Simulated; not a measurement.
# BH3SeNF: geometry optimisation

Aim: relax BH3SeNF at this level.

The runs use an electronic-structure code; RKS PBE0-D4/def2-SVPD.

### 1 Where the work starts

SMILES `NB(F)[SeH]`, 7 atoms, charge 0, spin multiplicity 1.

Atoms are counted from 1 here; the program's logs count them from 0.

Bond lengths: N1–B2 1.404 Å, N1–H5 1.016 Å, N1–H6 1.018 Å, B2–F3 1.356 Å, B2–Se4 1.979 Å, Se4–H7 1.482 Å. Angles: B2–N1–H5 124.2°, B2–N1–H6 121.3°, H5–N1–H6 114.5°, N1–B2–F3 119.1°, N1–B2–Se4 121.6°, F3–B2–Se4 119.3°, B2–Se4–H7 92.6°.

Coordinates:

```xyz
7
BFH3NSe
N    -0.55985    0.68793    0.84321
B     0.20381   -0.19235    0.06015
F     1.12113   -0.98660    0.66630
Se   -0.02775   -0.30102   -1.90195
H    -1.26454    1.31827    0.47171
H    -0.43854    0.73902    1.85299
H     1.02704   -1.33326   -2.03822
```

### 2 Relaxation

Contents of input.yaml:

```yaml
crystal:
  periodic: [false, false, false]
  atoms:
    - { symbol: "N", position_ang: [-0.559847, 0.687928, 0.843212] }
    - { symbol: B, position_ang: [0.203813, -0.192347, 0.060154] }
    - { symbol: F, position_ang: [1.121126, -0.986596, 0.6663] }
    - { symbol: Se, position_ang: [-0.027747, -0.301016, -1.901946] }
    - { symbol: H, position_ang: [-1.264539, 1.318271, 0.47171] }
    - { symbol: H, position_ang: [-0.438543, 0.739017, 1.852988] }
    - { symbol: H, position_ang: [1.027037, -1.333255, -2.038218] }
basis:
  gaussian: { orbitals: def2-SVPD }
hamiltonian:
  xc: pbe0
  dispersion: d4
output:
  forces: true
relax:
  f_tol: 0.003
  max_steps: 120
```

Command:

```
dft run input.yaml --threads 1 --pin off --max-ram 2560MiB --backend cpu --events-out ev --progress --plain --runs-dir out
```

Output:

```text
Warning: RAYON_NUM_THREADS=1 ignored (pool sized by the plan → 1); use --threads N
The last accepted step is kept in <dir> (removed where the run ends without a failure and the disk answers)
Engine: dft, aarch64-unknown-linux-gnu
Functional definition: PBE0
  parameter a = 0.25
  parameter kappa = 0.804
  parameter beta = 0.06672455060314922
  exchange = (1 - a)*pbe_x(kappa = kappa, mu = beta*pi^2/3) + a*exact_x
  correlation = pbe_c(beta = beta)
1335 factors; integrals over basis functions are off by at most 3.1e-4 eV
mean field evaluation 1: about -70256.1341 eV, gradient 5.1e1 eV
mean field evaluation 2: about -70251.3532 eV, gradient 6.9e1 eV
mean field evaluation 4: about -70260.9973 eV, gradient 2.1e0 eV
mean field evaluation 8: about -70261.0304 eV, gradient 2.2e-1 eV
mean field evaluation 16: about -70261.0304 eV, gradient 4.8e-6 eV
mean field -70261.03044931 eV, -2582.0452443751 hartree, gradient 5.1e-6 eV, S^2 0.000000; 0 other end points of the search recorded, 0 dependent functions left out
the calculation of the forces begins
reference -70261.03049235 eV, -2582.0452459567 hartree; 29, 29 occupied and 99, 99 virtual orbitals, 1335 factors
relax step   1: F+E_penalty+E_count = -70261.13715525 eV  Δ(F+E_penalty+E_count) = +0.000e0 eV  max|allowed force component| = 3.828e-1 eV/Å  Δτ_max = 0.0000 Å  (27 SCF iters, accepted)
these checks for a lower state are left out or cut short: starts, cluster_reference, orbital_swaps, neighbouring_geometries, increment
1335 factors; integrals over basis functions are off by at most 3.0e-4 eV
mean field -70261.04207389 eV, -2582.0456715706 hartree, gradient 2.3e-5 eV, S^2 0.000000; 0 other end points of the search recorded, 0 dependent functions left out
the calculation of the forces begins
reference -70261.04211688 eV, -2582.0456731507 hartree; 29, 29 occupied and 99, 99 virtual orbitals, 1335 factors
relax step   2: F+E_penalty+E_count = -70261.14902455 eV  Δ(F+E_penalty+E_count) = -1.187e-2 eV  max|allowed force component| = 1.530e-1 eV/Å  Δτ_max = 0.0119 Å  (30 SCF iters, accepted)
these checks for a lower state are left out or cut short: starts, cluster_reference, orbital_swaps, neighbouring_geometries, increment
1335 factors; integrals over basis functions are off by at most 2.9e-4 eV
mean field -70261.04298265 eV, -2582.0457049669 hartree, gradient 2.3e-5 eV, S^2 0.000000; 0 other end points of the search recorded, 0 dependent functions left out
the calculation of the forces begins
reference -70261.04302563 eV, -2582.0457065464 hartree; 29, 29 occupied and 99, 99 virtual orbitals, 1335 factors
relax step   3: F+E_penalty+E_count = -70261.15005253 eV  Δ(F+E_penalty+E_count) = -1.028e-3 eV  max|allowed force component| = 2.541e-2 eV/Å  Δτ_max = 0.0076 Å  (30 SCF iters, accepted)
these checks for a lower state are left out or cut short: starts, cluster_reference, orbital_swaps, neighbouring_geometries, increment
1335 factors; integrals over basis functions are off by at most 2.9e-4 eV
mean field evaluation 32: about -70261.0172 eV, gradient 5.0e-1 eV
mean field -70261.04303218 eV, -2582.0457067873 hartree, gradient 8.2e-6 eV, S^2 0.000000; 0 other end points of the search recorded, 0 dependent functions left out
the calculation of the forces begins
reference -70261.04307517 eV, -2582.0457083669 hartree; 29, 29 occupied and 99, 99 virtual orbitals, 1335 factors
relax step   4: F+E_penalty+E_count = -70261.15008318 eV  Δ(F+E_penalty+E_count) = -3.065e-5 eV  max|allowed force component| = 1.739e-2 eV/Å  Δτ_max = 0.0045 Å  (24 SCF iters, accepted)
these checks for a lower state are left out or cut short: starts, cluster_reference, orbital_swaps, neighbouring_geometries, increment
1335 factors; integrals over basis functions are off by at most 2.9e-4 eV
mean field -70261.04305430 eV, -2582.0457075999 hartree, gradient 2.3e-5 eV, S^2 0.000000; 0 other end points of the search recorded, 0 dependent functions left out
the calculation of the forces begins
reference -70261.04309728 eV, -2582.0457091795 hartree; 29, 29 occupied and 99, 99 virtual orbitals, 1335 factors
relax step   5: F+E_penalty+E_count = -70261.15011004 eV  Δ(F+E_penalty+E_count) = -2.687e-5 eV  max|allowed force component| = 4.977e-3 eV/Å  Δτ_max = 0.0036 Å  (32 SCF iters, accepted)
these checks for a lower state are left out or cut short: starts, cluster_reference, orbital_swaps, neighbouring_geometries, increment
1335 factors; integrals over basis functions are off by at most 2.9e-4 eV
mean field -70261.04305637 eV, -2582.0457076763 hartree, gradient 3.1e-5 eV, S^2 0.000000; 0 other end points of the search recorded, 0 dependent functions left out
the calculation of the forces begins
reference -70261.04309936 eV, -2582.0457092559 hartree; 29, 29 occupied and 99, 99 virtual orbitals, 1335 factors
relax step   6: F+E_penalty+E_count = -70261.15011188 eV  Δ(F+E_penalty+E_count) = -1.840e-6 eV  max|allowed force component| = 7.773e-4 eV/Å  Δτ_max = 0.0008 Å  (20 SCF iters, accepted)
1335 factors; integrals over basis functions are off by at most 2.9e-4 eV
mean field evaluation 64: about -70261.0431 eV, gradient 8.3e-5 eV
mean field -70261.04305637 eV, -2582.0457076763 hartree, gradient 3.1e-5 eV, S^2 0.000000; 1 other end points of the search recorded, 0 dependent functions left out
the calculation of the forces begins
reference -70261.04309936 eV, -2582.0457092559 hartree; 29, 29 occupied and 99, 99 virtual orbitals, 1335 factors
Total energy: -70261.15015487 eV, -2582.0496434733 hartree
Atom 0 at    -0.556775     0.683997     0.839567 Å, force    -0.000608     0.000460    -0.000400 eV/Å
Atom 1 at     0.204125    -0.189095     0.062653 Å, force     0.000546    -0.000777    -0.000517 eV/Å
Atom 2 at     1.112357    -0.975898     0.661584 Å, force     0.000157     0.000374     0.000732 eV/Å
Atom 3 at    -0.019417    -0.297267    -1.888526 Å, force    -0.000166     0.000303     0.000182 eV/Å
Atom 4 at    -1.257374     1.306051     0.468750 Å, force     0.000399    -0.000068     0.000253 eV/Å
Atom 5 at    -0.436375     0.734165     1.841124 Å, force    -0.000096    -0.000243    -0.000042 eV/Å
Atom 6 at     1.014759    -1.329951    -2.030952 Å, force    -0.000232    -0.000049    -0.000208 eV/Å
Dipole moment:    -0.228184     0.263208     0.240496 e Å
```

Run time: 53 s. Hardware: 1 thread of Arm Neoverse V1, shared host; peak memory 0.31 GiB.

Relaxation path:

```
step  energy from step 1 (eV)  largest force component (eV/Å)
   1                   0.0000                          0.3828
   2                  -0.0119                          0.1530
   3                  -0.0129                          0.0254
   4                  -0.0129                          0.0174
   5                  -0.0130                          0.0050
   6                  -0.0130                          0.0008
```

Bonds that changed most:

| bond | before (Å) | after (Å) | change (Å) |
| --- | --- | --- | --- |
| B2–F3 | 1.356 | 1.343 | -0.014 |
| Se4–H7 | 1.482 | 1.468 | -0.014 |
| B2–Se4 | 1.979 | 1.967 | -0.012 |
| N1–B2 | 1.404 | 1.395 | -0.009 |
| N1–H6 | 1.018 | 1.010 | -0.008 |
| N1–H5 | 1.016 | 1.008 | -0.008 |

### 3 Results

| quantity | value |
| --- | --- |
| energy gained | 0.0130 eV |
| root mean square move | 0.013 Å |
| dipole moment | 2.03 D |

In words: Bond lengths: N1–B2 1.395 Å, N1–H5 1.008 Å, N1–H6 1.010 Å, B2–F3 1.343 Å, B2–Se4 1.967 Å, Se4–H7 1.468 Å. Angles: B2–N1–H5 124.1°, B2–N1–H6 121.2°, H5–N1–H6 114.7°, N1–B2–F3 119.2°, N1–B2–Se4 121.7°, F3–B2–Se4 119.2°, B2–Se4–H7 93.1°. No frequencies were computed here.
